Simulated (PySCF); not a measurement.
# C2H6O2Si: core binding energies at several levels of theory, part 2 of 4

PySCF 2.14.0. Atoms count from 0. The steps go on from the part before.

**5. Core holes by ΔSCF: PBE0, X2C**

What the job is given:

```
{"job": {"kind": "xps", "xc": "PBE0"}, "charge": 0, "multiplicity": 1}
O      2.156859     0.965772    -0.132591
Si     1.026912    -0.227602    -0.310970
C     -0.428892    -0.363104     0.874706
C     -1.253010    -0.037938    -0.389612
O     -0.225426     0.123696    -1.385460
H      1.827288     1.864353    -0.034164
H      1.834703    -1.428698    -0.634243
H     -0.624549    -1.352886     1.311200
H     -0.491715     0.393411     1.670244
H     -1.938119    -0.851592    -0.680876
H     -1.845488     0.889260    -0.304331
```

With the program's defaults for keys left out, this is: delta-SCF UKS PBE0, pcX-2 on the ionised atom, pcseg-1 elsewhere, spin-free X2C.

Output:

```text
ground state, core basis on atom 0 (O), 135 functions
  cycle   1  E = -519.96006412  |g| = 9.15e-01
  cycle   2  E = -519.72760357  |g| = 1.44e+00
  cycle   3  E = -520.11229321  |g| = 1.02e-01
  cycle   4  E = -520.11417052  |g| = 4.73e-02
  cycle   5  E = -520.11471713  |g| = 8.93e-03
  cycle   6  E = -520.11472813  |g| = 4.45e-03
  cycle   7  E = -520.11473113  |g| = 7.37e-04
  cycle   8  E = -520.11473102  |g| = 9.80e-05
  E(ground) = -520.11477186 Eh
hole in O 1s of atom 0
  cycle   1  E = -499.53114552  |g| = 2.23e+00
  cycle   2  E = -499.32820320  |g| = 2.02e+00
  cycle   3  E = -500.29917006  |g| = 3.48e-01
  cycle   4  E = -500.31049998  |g| = 2.73e-01
  cycle   5  E = -500.33984563  |g| = 3.97e-02
  cycle   6  E = -500.34034021  |g| = 1.56e-02
  cycle   7  E = -500.34046475  |g| = 1.90e-03
  cycle   8  E = -500.34046777  |g| = 6.12e-04
  cycle   9  E = -500.34046748  |g| = 3.26e-04
  E(ion) = -500.34069964 Eh   <S^2> = 0.7579   hole on atom = 1.000   binding energy = 538.080 eV
ground state, core basis on atom 1 (Si), 146 functions
  cycle   1  E = -520.16526673  |g| = 2.17e-01
  cycle   2  E = -520.16482632  |g| = 8.43e-02
  cycle   3  E = -520.16476941  |g| = 8.31e-02
  cycle   4  E = -520.16602385  |g| = 9.93e-03
  cycle   5  E = -520.16604067  |g| = 1.58e-03
  cycle   6  E = -520.16603998  |g| = 4.30e-04
  E(ground) = -520.16595340 Eh
hole in Si 1s of atom 1
  cycle   1  E = -451.27851148  |g| = 4.39e+00
  cycle   2  E = -451.65091461  |g| = 1.94e+00
  cycle   3  E = -452.10014596  |g| = 7.42e-01
  cycle   4  E = -452.30309703  |g| = 3.16e-01
  cycle   5  E = -452.33676354  |g| = 9.61e-02
  cycle   6  E = -452.34073071  |g| = 2.18e-02
  cycle   7  E = -452.34089121  |g| = 9.39e-03
  cycle   8  E = -452.34092181  |g| = 2.70e-03
  cycle   9  E = -452.34092550  |g| = 2.99e-04
  E(ion) = -452.34083828 Eh   <S^2> = 0.7518   hole on atom = 1.000   binding energy = 1845.615 eV
hole in Si 2p of atom 1
  cycle   1  E = -515.89554804  |g| = 1.23e+00
  cycle   2  E = -515.90269157  |g| = 9.91e-01
  cycle   3  E = -516.17816447  |g| = 2.91e-01
  cycle   4  E = -516.20961398  |g| = 9.75e-02
  cycle   5  E = -516.21269989  |g| = 3.24e-02
  cycle   6  E = -516.21314363  |g| = 1.06e-02
  cycle   7  E = -516.21318874  |g| = 2.05e-03
  cycle   8  E = -516.21319030  |g| = 1.01e-03
  cycle   9  E = -516.21319060  |g| = 2.00e-04
  E(ion) = -516.21311491 Eh   <S^2> = 0.7526   hole on atom = 1.003   binding energy = 107.562 eV
  2p3/2 = 107.389 eV   2p1/2 = 108.008 eV
ground state, core basis on atom 2 (C), 135 functions
  cycle   1  E = -520.08537321  |g| = 6.22e-02
  cycle   2  E = -520.08530672  |g| = 3.24e-02
  cycle   3  E = -520.08537623  |g| = 2.73e-02
  cycle   4  E = -520.08551950  |g| = 2.97e-03
  cycle   5  E = -520.08552179  |g| = 5.64e-04
  cycle   6  E = -520.08552258  |g| = 1.98e-04
  E(ground) = -520.08521093 Eh
hole in C 1s of atom 2
  cycle   1  E = -508.86671101  |g| = 1.52e+00
  cycle   2  E = -508.41861636  |g| = 1.68e+00
  cycle   3  E = -509.39068583  |g| = 3.13e-01
  cycle   4  E = -509.41425344  |g| = 2.04e-01
  cycle   5  E = -509.42950827  |g| = 2.64e-02
  cycle   6  E = -509.42977454  |g| = 8.80e-03
  cycle   7  E = -509.42980574  |g| = 3.17e-03
  cycle   8  E = -509.42981244  |g| = 1.60e-03
  cycle   9  E = -509.42981384  |g| = 5.71e-04
  cycle  10  E = -509.42981464  |g| = 9.81e-05
  E(ion) = -509.42950551 Eh   <S^2> = 0.7637   hole on atom = 1.000   binding energy = 289.957 eV
ground state, core basis on atom 3 (C), 135 functions
  cycle   1  E = -520.08674740  |g| = 6.05e-02
  cycle   2  E = -520.08673024  |g| = 2.30e-02
  cycle   3  E = -520.08676383  |g| = 1.94e-02
  cycle   4  E = -520.08684117  |g| = 2.99e-03
  cycle   5  E = -520.08684364  |g| = 4.02e-04
  E(ground) = -520.08683239 Eh
hole in C 1s of atom 3
  cycle   1  E = -508.80827461  |g| = 1.51e+00
  cycle   2  E = -508.18185281  |g| = 1.83e+00
  cycle   3  E = -509.31417593  |g| = 3.46e-01
  cycle   4  E = -509.34598673  |g| = 1.97e-01
  cycle   5  E = -509.35998729  |g| = 3.61e-02
  cycle   6  E = -509.36053404  |g| = 7.73e-03
  cycle   7  E = -509.36056882  |g| = 3.15e-03
  cycle   8  E = -509.36057869  |g| = 1.43e-03
  cycle   9  E = -509.36058098  |g| = 1.11e-03
  cycle  10  E = -509.36058159  |g| = 2.39e-04
  E(ion) = -509.36049765 Eh   <S^2> = 0.7666   hole on atom = 1.000   binding energy = 291.878 eV
ground state, core basis on atom 4 (O), 135 functions
  cycle   1  E = -520.11512302  |g| = 9.36e-02
  cycle   2  E = -520.11482354  |g| = 5.44e-02
  cycle   3  E = -520.11493752  |g| = 4.88e-02
  cycle   4  E = -520.11533879  |g| = 3.20e-03
  cycle   5  E = -520.11534204  |g| = 7.62e-04
  cycle   6  E = -520.11534143  |g| = 1.75e-04
  E(ground) = -520.11540108 Eh
hole in O 1s of atom 4
  cycle   1  E = -499.55250353  |g| = 2.24e+00
  cycle   2  E = -499.21085872  |g| = 2.14e+00
  cycle   3  E = -500.34109623  |g| = 3.54e-01
  cycle   4  E = -500.36643615  |g| = 1.93e-01
  cycle   5  E = -500.38042272  |g| = 4.39e-02
  cycle   6  E = -500.38103726  |g| = 1.35e-02
  cycle   7  E = -500.38112785  |g| = 2.00e-03
  cycle   8  E = -500.38112998  |g| = 5.24e-04
  cycle   9  E = -500.38113074  |g| = 2.69e-04
  E(ion) = -500.38136003 Eh   <S^2> = 0.7590   hole on atom = 1.000   binding energy = 536.991 eV
```

It took 34 s on 1 thread of Arm Neoverse V1, shared host; peak memory 0.54 GiB.

Binding energies by hole, beside the orbital energy of the ground state; the difference holds orbital relaxation and, for a density functional, its self-interaction error:

```csv
hole,stands for,environment,ΔSCF (eV; 2p as the shell's mean),−ε (eV),⟨S²⟩
O1s on O0,O0,"oxygen bonded to Si, H",538.08,523.3,0.758
Si1s on Si1,Si1,"silicon bonded to C, 2 O, H, in a 4-membered ring",1845.62,1807.5,0.752
Si2p on Si1,Si1,"silicon bonded to C, 2 O, H, in a 4-membered ring",107.60,100.2,0.753
C1s on C2,C2,sp3 CH2 bonded to Si,289.96,278.3,0.764
C1s on C3,C3,sp3 CH2 bonded to O,291.88,279.9,0.767
O1s on O4,O4,"oxygen bonded to C, Si, in a 4-membered ring",536.99,522.7,0.759
```

With the spin-orbit splitting: Si1 2p3/2 107.39, 2p1/2 108.01 eV. The table gives each 2p level as the mean over the whole 2p shell (two parts 2p3/2, one part 2p1/2), which differs a little from the single hole in the log.

**6. X-ray photoelectron lines: PBE, X2C**

Settings changed since step 5:

```diff
@@ -1,2 +1,2 @@
-{"job": {"kind": "xps", "xc": "PBE0"}, "charge": 0, "multiplicity": 1}
+{"job": {"kind": "xps", "xc": "PBE"}, "charge": 0, "multiplicity": 1}
 O      2.156859     0.965772    -0.132591
```

With the program's defaults for keys left out, this is: delta-SCF UKS PBE, pcX-2 on the ionised atom, pcseg-1 elsewhere, spin-free X2C.

Output:

```text
ground state, core basis on atom 0 (O), 135 functions
  cycle   1  E = -519.85979510  |g| = 1.08e+00
  cycle   2  E = -518.98981470  |g| = 2.32e+00
  cycle   3  E = -520.06665616  |g| = 2.40e-01
  cycle   4  E = -520.07707622  |g| = 1.28e-01
  cycle   5  E = -520.08109768  |g| = 2.54e-02
  cycle   6  E = -520.08120663  |g| = 1.54e-02
  cycle   7  E = -520.08125010  |g| = 3.14e-03
  cycle   8  E = -520.08125092  |g| = 4.17e-04
  E(ground) = -520.08132766 Eh
hole in O 1s of atom 0
  cycle   1  E = -499.50597798  |g| = 2.24e+00
  cycle   2  E = -496.98733847  |g| = 2.86e+00
  cycle   3  E = -499.85190655  |g| = 9.99e-01
  cycle   4  E = -500.13781565  |g| = 6.74e-01
  cycle   5  E = -500.29272174  |g| = 2.47e-01
  cycle   6  E = -500.31316543  |g| = 1.02e-01
  cycle   7  E = -500.31806806  |g| = 1.51e-02
  cycle   8  E = -500.31817125  |g| = 5.64e-03
  cycle   9  E = -500.31818837  |g| = 1.74e-03
  cycle  10  E = -500.31818927  |g| = 4.26e-04
  E(ion) = -500.31853180 Eh   <S^2> = 0.7564   hole on atom = 1.000   binding energy = 537.773 eV
ground state, core basis on atom 1 (Si), 146 functions
  cycle   1  E = -520.13190518  |g| = 2.75e-01
  cycle   2  E = -520.13056842  |g| = 1.14e-01
  cycle   3  E = -520.12833020  |g| = 1.54e-01
  cycle   4  E = -520.13268822  |g| = 2.60e-02
  cycle   5  E = -520.13280506  |g| = 5.30e-03
  cycle   6  E = -520.13281044  |g| = 1.82e-03
  cycle   7  E = -520.13281025  |g| = 2.30e-04
  E(ground) = -520.13270849 Eh
hole in Si 1s of atom 1
  cycle   1  E = -451.28143717  |g| = 4.42e+00
  cycle   2  E = -450.96035098  |g| = 2.51e+00
  cycle   3  E = -451.59830826  |g| = 1.25e+00
  cycle   4  E = -452.21910856  |g| = 5.94e-01
  cycle   5  E = -452.31759158  |g| = 2.79e-01
  cycle   6  E = -452.35098501  |g| = 8.93e-02
  cycle   7  E = -452.35358418  |g| = 3.89e-02
  cycle   8  E = -452.35407185  |g| = 1.56e-02
  cycle   9  E = -452.35419643  |g| = 1.73e-03
  cycle  10  E = -452.35419622  |g| = 4.94e-04
  E(ion) = -452.35409564 Eh   <S^2> = 0.7514   hole on atom = 1.000   binding energy = 1844.350 eV
hole in Si 2p of atom 1
  cycle   1  E = -515.87424878  |g| = 1.24e+00
  cycle   2  E = -515.53037305  |g| = 1.39e+00
  cycle   3  E = -516.08599517  |g| = 5.04e-01
  cycle   4  E = -516.18069131  |g| = 1.98e-01
  cycle   5  E = -516.19278327  |g| = 7.97e-02
  cycle   6  E = -516.19522596  |g| = 3.77e-02
  cycle   7  E = -516.19578169  |g| = 8.22e-03
  cycle   8  E = -516.19580950  |g| = 2.28e-03
  cycle   9  E = -516.19581173  |g| = 3.55e-04
  E(ion) = -516.19572599 Eh   <S^2> = 0.7516   hole on atom = 1.002   binding energy = 107.131 eV
  2p3/2 = 106.961 eV   2p1/2 = 107.588 eV
ground state, core basis on atom 2 (C), 135 functions
  cycle   1  E = -520.05197975  |g| = 7.89e-02
  cycle   2  E = -520.05147672  |g| = 6.14e-02
  cycle   3  E = -520.05173421  |g| = 5.19e-02
  cycle   4  E = -520.05224397  |g| = 8.82e-03
  cycle   5  E = -520.05226571  |g| = 1.96e-03
  cycle   6  E = -520.05226531  |g| = 7.70e-04
  cycle   7  E = -520.05226610  |g| = 1.08e-04
  E(ground) = -520.05189318 Eh
hole in C 1s of atom 2
  cycle   1  E = -508.84627897  |g| = 1.53e+00
  cycle   2  E = -507.69421605  |g| = 2.15e+00
  cycle   3  E = -509.31583932  |g| = 4.86e-01
  cycle   4  E = -509.33412350  |g| = 4.49e-01
  cycle   5  E = -509.40955283  |g| = 5.91e-02
  cycle   6  E = -509.41092521  |g| = 1.84e-02
  cycle   7  E = -509.41103517  |g| = 7.65e-03
  cycle   8  E = -509.41105726  |g| = 2.17e-03
  cycle   9  E = -509.41105808  |g| = 4.77e-04
  E(ion) = -509.41068824 Eh   <S^2> = 0.7611   hole on atom = 1.000   binding energy = 289.562 eV
ground state, core basis on atom 3 (C), 135 functions
  cycle   1  E = -520.05315438  |g| = 7.49e-02
  cycle   2  E = -520.05298018  |g| = 3.71e-02
  cycle   3  E = -520.05293497  |g| = 4.05e-02
  cycle   4  E = -520.05326323  |g| = 8.51e-03
  cycle   5  E = -520.05327670  |g| = 1.17e-03
  cycle   6  E = -520.05327612  |g| = 2.25e-04
  E(ground) = -520.05328942 Eh
hole in C 1s of atom 3
  cycle   1  E = -508.78963374  |g| = 1.52e+00
  cycle   2  E = -505.52058016  |g| = 2.89e+00
  cycle   3  E = -508.83222343  |g| = 1.11e+00
  cycle   4  E = -509.24176176  |g| = 5.25e-01
  cycle   5  E = -509.32380230  |g| = 2.25e-01
  cycle   6  E = -509.33936973  |g| = 9.66e-02
  cycle   7  E = -509.34291347  |g| = 1.73e-02
  cycle   8  E = -509.34304662  |g| = 4.81e-03
  cycle   9  E = -509.34305788  |g| = 1.57e-03
  cycle  10  E = -509.34305858  |g| = 4.64e-04
  E(ion) = -509.34296761 Eh   <S^2> = 0.7629   hole on atom = 1.000   binding energy = 291.443 eV
ground state, core basis on atom 4 (O), 135 functions
  cycle   1  E = -520.08104698  |g| = 1.16e-01
  cycle   2  E = -520.07988871  |g| = 9.06e-02
  cycle   3  E = -520.07981608  |g| = 9.35e-02
  cycle   4  E = -520.08132226  |g| = 7.08e-03
  cycle   5  E = -520.08133262  |g| = 2.28e-03
  cycle   6  E = -520.08133409  |g| = 5.79e-04
  cycle   7  E = -520.08133526  |g| = 1.36e-04
  E(ground) = -520.08141542 Eh
hole in O 1s of atom 4
  cycle   1  E = -499.52683032  |g| = 2.25e+00
  cycle   2  E = -498.42511356  |g| = 2.63e+00
  cycle   3  E = -500.20595089  |g| = 6.30e-01
  cycle   4  E = -500.22036751  |g| = 5.81e-01
  cycle   5  E = -500.34853791  |g| = 1.44e-01
  cycle   6  E = -500.35556357  |g| = 5.49e-02
  cycle   7  E = -500.35699047  |g| = 6.98e-03
  cycle   8  E = -500.35701187  |g| = 1.61e-03
  cycle   9  E = -500.35701269  |g| = 5.72e-04
  cycle  10  E = -500.35701227  |g| = 1.38e-04
  E(ion) = -500.35733870 Eh   <S^2> = 0.7573   hole on atom = 1.000   binding energy = 536.719 eV
```

It took 19 s on 1 thread of Arm Neoverse V1, shared host; peak memory 0.54 GiB.

The holes in one table. −ε is the ground-state orbital energy:

| hole | stands for | environment | ΔSCF (eV; 2p as the shell's mean) | −ε (eV) | ⟨S²⟩ |
| --- | --- | --- | --- | --- | --- |
| O1s on O0 | O0 | oxygen bonded to Si, H | 537.77 | 510.9 | 0.756 |
| Si1s on Si1 | Si1 | silicon bonded to C, 2 O, H, in a 4-membered ring | 1844.35 | 1784.2 | 0.751 |
| Si2p on Si1 | Si1 | silicon bonded to C, 2 O, H, in a 4-membered ring | 107.17 | 94.7 | 0.752 |
| C1s on C2 | C2 | sp3 CH2 bonded to Si | 289.56 | 269.0 | 0.761 |
| C1s on C3 | C3 | sp3 CH2 bonded to O | 291.44 | 270.6 | 0.763 |
| O1s on O4 | O4 | oxygen bonded to C, Si, in a 4-membered ring | 536.72 | 510.3 | 0.757 |

With the spin-orbit splitting: Si1 2p3/2 106.96, 2p1/2 107.59 eV. The table gives each 2p level as the mean over the whole 2p shell (two parts 2p3/2, one part 2p1/2), which differs a little from the single hole in the log.

(Continued in part 3 of 4.)
